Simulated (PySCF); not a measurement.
# C3H9BrSn (trimethyltin bromide): levels of theory compared

We compute a comparison of 6 runs (B3LYP/def2-SVP, BHLYP/def2-SVP, CAM-B3LYP/def2-SVP, M06-2X/def2-SVP, PBE0/def2-SVP, wB97X/def2-SVP) of C3H9BrSn (trimethyltin bromide). Input form: a Python script.

The calculation is run with PySCF 2.14.0.

### 1 The system as given

The species is C3H9BrSn (14 atoms), meant as a singlet with charge 0. As SMILES, `[CH3][Sn]([CH3])([CH3])[Br]`. Geometry: relaxed at PBE0-D4/def2-TZVP.

Bond lengths: C1–Sn2 2.134 Å, Sn2–C3 2.134 Å, Sn2–C4 2.134 Å, Sn2–Br5 2.510 Å, C1–H6 1.091 Å, C1–H7 1.090 Å, C1–H8 1.090 Å, C3–H9 1.090 Å, C3–H10 1.091 Å, C3–H11 1.090 Å, C4–H12 1.091 Å, C4–H13 1.090 Å, C4–H14 1.090 Å. Some angles: C1–Sn2–C3 113.3°, C1–Sn2–C4 113.3°, C1–Sn2–Br5 105.3°, C3–Sn2–C4 113.3°, C3–Sn2–Br5 105.3°, C4–Sn2–Br5 105.3°, Sn2–C1–H6 110.1°, Sn2–C1–H7 109.6°, Sn2–C1–H8 109.6°, Sn2–C3–H9 109.6°.

### 2 A single-point energy at B3LYP/def2-SVP (core potential) (run 1)

input.py

```python
# [CH3][Sn]([CH3])([CH3])[Br]
from pyscf import gto, dft

molecule = gto.M(
    atom=[
    ('C', (-1.822820, 0.962680, 0.171230)),
    ('Sn', (0.158770, 0.260810, -0.196830)),
    ('C', (1.339290, 0.095160, 1.573410)),
    ('C', (0.222870, -1.485800, -1.421580)),
    ('Br', (1.256060, 2.062720, -1.556930)),
    ('H', (-2.377790, 0.230160, 0.759830)),
    ('H', (-1.781070, 1.904630, 0.717650)),
    ('H', (-2.335180, 1.123410, -0.777050)),
    ('H', (2.363750, -0.163030, 1.306210)),
    ('H', (0.932010, -0.679300, 2.225600)),
    ('H', (1.338620, 1.047390, 2.103370)),
    ('H', (-0.230380, -2.329010, -0.897580)),
    ('H', (1.258590, -1.726490, -1.660220)),
    ('H', (-0.322740, -1.303330, -2.347110)),
],
    spin=0,
    verbose=3,
    ecp={'Sn': 'def2-svp'},
    basis='def2-svp',
    max_memory=1860,
)

mf = dft.RKS(molecule, xc='b3lyp')
mf.grids.level = 5
mf.conv_tol = 1e-10
mf.kernel()
if not mf.converged:
    mf = mf.newton().run(mf.mo_coeff, mf.mo_occ)

e_tot = mf.e_tot
print('Final energy', e_tot)
```

Launch:

```
$ OMP_NUM_THREADS=1 python input.py
```

The log of the run:

```text
converged SCF energy = -2907.93972387018
Final energy -2907.9397238701818
```

Wall time 92 s (1 thread of Intel Xeon at 2.70GHz, shared host); peak memory 0.99 GiB.

### 3 A single-point energy at BHLYP/def2-SVP (core potential) (run 2)

calc.py

```python
from pyscf import gto, dft

mol = gto.Mole()
mol.atom = [
    ('C', (-1.822820, 0.962680, 0.171230)),
    ('Sn', (0.158770, 0.260810, -0.196830)),
    ('C', (1.339290, 0.095160, 1.573410)),
    ('C', (0.222870, -1.485800, -1.421580)),
    ('Br', (1.256060, 2.062720, -1.556930)),
    ('H', (-2.377790, 0.230160, 0.759830)),
    ('H', (-1.781070, 1.904630, 0.717650)),
    ('H', (-2.335180, 1.123410, -0.777050)),
    ('H', (2.363750, -0.163030, 1.306210)),
    ('H', (0.932010, -0.679300, 2.225600)),
    ('H', (1.338620, 1.047390, 2.103370)),
    ('H', (-0.230380, -2.329010, -0.897580)),
    ('H', (1.258590, -1.726490, -1.660220)),
    ('H', (-0.322740, -1.303330, -2.347110)),
]
mol.verbose = 4
mol.basis = 'def2-svp'
mol.max_memory = 1860
mol.ecp = {'Sn': 'def2-svp'}
mol.charge = 0
mol.spin = 0
mol.build()

mf = dft.RKS(mol, xc='bhandhlyp')
mf.grids.level = 5
mf.conv_tol = 1e-10
mf.kernel()
if not mf.converged:
    mf = mf.newton().run(mf.mo_coeff, mf.mo_occ)

e_tot = mf.e_tot
print(f'total energy: {e_tot:.8f} hartree')
```

Launch:

```
$ OMP_NUM_THREADS=1 python calc.py
```

The log of the run:

```text
PySCF version 2.14.0

[... 84 lines left out ...]
converged SCF energy = -2907.67535496056
total energy: -2907.67535496 hartree
```

It took 77 s on 1 thread of Intel Xeon at 2.70GHz, shared host; peak memory 0.99 GiB.

### 4 The energy at CAM-B3LYP/def2-SVP (core potential) (run 3)

calc.py

```python
from pyscf import gto, dft

mol = gto.M(
    atom='''
C       -1.822820       0.962680       0.171230
Sn       0.158770       0.260810      -0.196830
C        1.339290       0.095160       1.573410
C        0.222870      -1.485800      -1.421580
Br       1.256060       2.062720      -1.556930
H       -2.377790       0.230160       0.759830
H       -1.781070       1.904630       0.717650
H       -2.335180       1.123410      -0.777050
H        2.363750      -0.163030       1.306210
H        0.932010      -0.679300       2.225600
H        1.338620       1.047390       2.103370
H       -0.230380      -2.329010      -0.897580
H        1.258590      -1.726490      -1.660220
H       -0.322740      -1.303330      -2.347110
''',
    ecp={'Sn': 'def2-svp'},
    charge=0,
    spin=0,
    max_memory=1860,
    basis='def2-svp',
    verbose=3,
)

mf = dft.RKS(mol)
mf.xc = 'cam-b3lyp'
mf.conv_tol = 1e-10
mf.grids.level = 5
mf.kernel()
if not mf.converged:
    mf = mf.newton().run(mf.mo_coeff, mf.mo_occ)

e_final = mf.e_tot
print('E(%s) = %.9f' % ('CAM-B3LYP', e_final))
```

Launch:

```
$ OMP_NUM_THREADS=1 python calc.py
```

The log of the run:

```text
converged SCF energy = -2907.86342353989
E(CAM-B3LYP) = -2907.863423540
```

Wall time 2.9 min (1 thread of Intel Xeon at 2.70GHz, shared host); peak memory 0.99 GiB.

Runs 4 to 5 aren't shown in full; the table further down has their settings and results.

### 5 A single-point energy at wB97X/def2-SVP (core potential) (run 6)

input.py

```python
from pyscf import gto, dft

mol = gto.M(
    atom='''
C     -3.444631     1.819202     0.323578
Sn     0.300032     0.492859    -0.371955
C      2.530891     0.179826     2.973314
C      0.421163    -2.807755    -2.686397
Br     2.373609     3.897976    -2.942171
H     -4.493372     0.434939     1.435871
H     -3.365735     3.599229     1.356162
H     -4.412851     2.122937    -1.468412
H      4.466840    -0.308082     2.468379
H      1.761244    -1.283691     4.205774
H      2.529625     1.979280     3.974793
H     -0.435355    -4.401191    -1.696180
H      2.378390    -3.262593    -3.137361
H     -0.609890    -2.462937    -4.435395
''',
    max_memory=1860,
    charge=0,
    ecp={'Sn': 'def2-svp'},
    unit='bohr',
    spin=0,
    basis='def2-svp',
    verbose=4,
)

mf = dft.RKS(mol)
mf.xc = 'wb97x'
mf.grids.level = 5
mf.conv_tol = 1e-10
mf.kernel()
if not mf.converged:
    mf = mf.newton().run(mf.mo_coeff, mf.mo_occ)

energy = mf.e_tot
print('E(%s) = %.9f' % ('WB97X', energy))
```

Launch:

```
$ OMP_NUM_THREADS=1 python input.py
```

The log of the run:

```text
PySCF version 2.14.0

[... 83 lines left out ...]
converged SCF energy = -2907.88007058511
E(WB97X) = -2907.880070585
```

It took 2.8 min on 1 thread of Intel Xeon at 2.70GHz, shared host; peak memory 0.99 GiB.

### 6 Overview of the runs

```tsv
run	level	energy (Eh)	dipole moment (D)	HOMO energy (eV)	LUMO energy (eV)	wall time
1	B3LYP/def2-SVP (core potential)	-2907.939724	3.27	-7.13	0.01	92 s
2	BHLYP/def2-SVP (core potential)	-2907.675355	3.41	-8.53	1.25	77 s
3	CAM-B3LYP/def2-SVP (core potential)	-2907.863424	3.33	-8.70	1.32	2.9 min
4	M06-2X/def2-SVP (core potential)	-2907.743005	3.46	-8.65	1.27	2.6 min
5	PBE0/def2-SVP (core potential)	-2907.398250	3.36	-7.45	0.24	83 s
6	wB97X/def2-SVP (core potential)	-2907.880071	3.40	-9.77	2.33	2.8 min
```

### 7 Results

| quantity | value |
| --- | --- |
| run 6: total energy | -2907.88007 Eh |
| run 6: dipole moment | 3.40 D |
| run 6: HOMO energy | -9.77 eV |
| run 6: LUMO energy | 2.33 eV |
| run 6: HOMO–LUMO gap | 12.10 eV |

What this shows: The dipole moment (its size) runs from 3.27 D (B3LYP/def2-SVP) to 3.46 D (M06-2X/def2-SVP). The HOMO–LUMO gap runs from 7.14 eV (B3LYP/def2-SVP) to 12.10 eV (wB97X/def2-SVP). Totals of different functionals can't be ranked against each other. All runs together took 13 min, the longest 2.9 min.
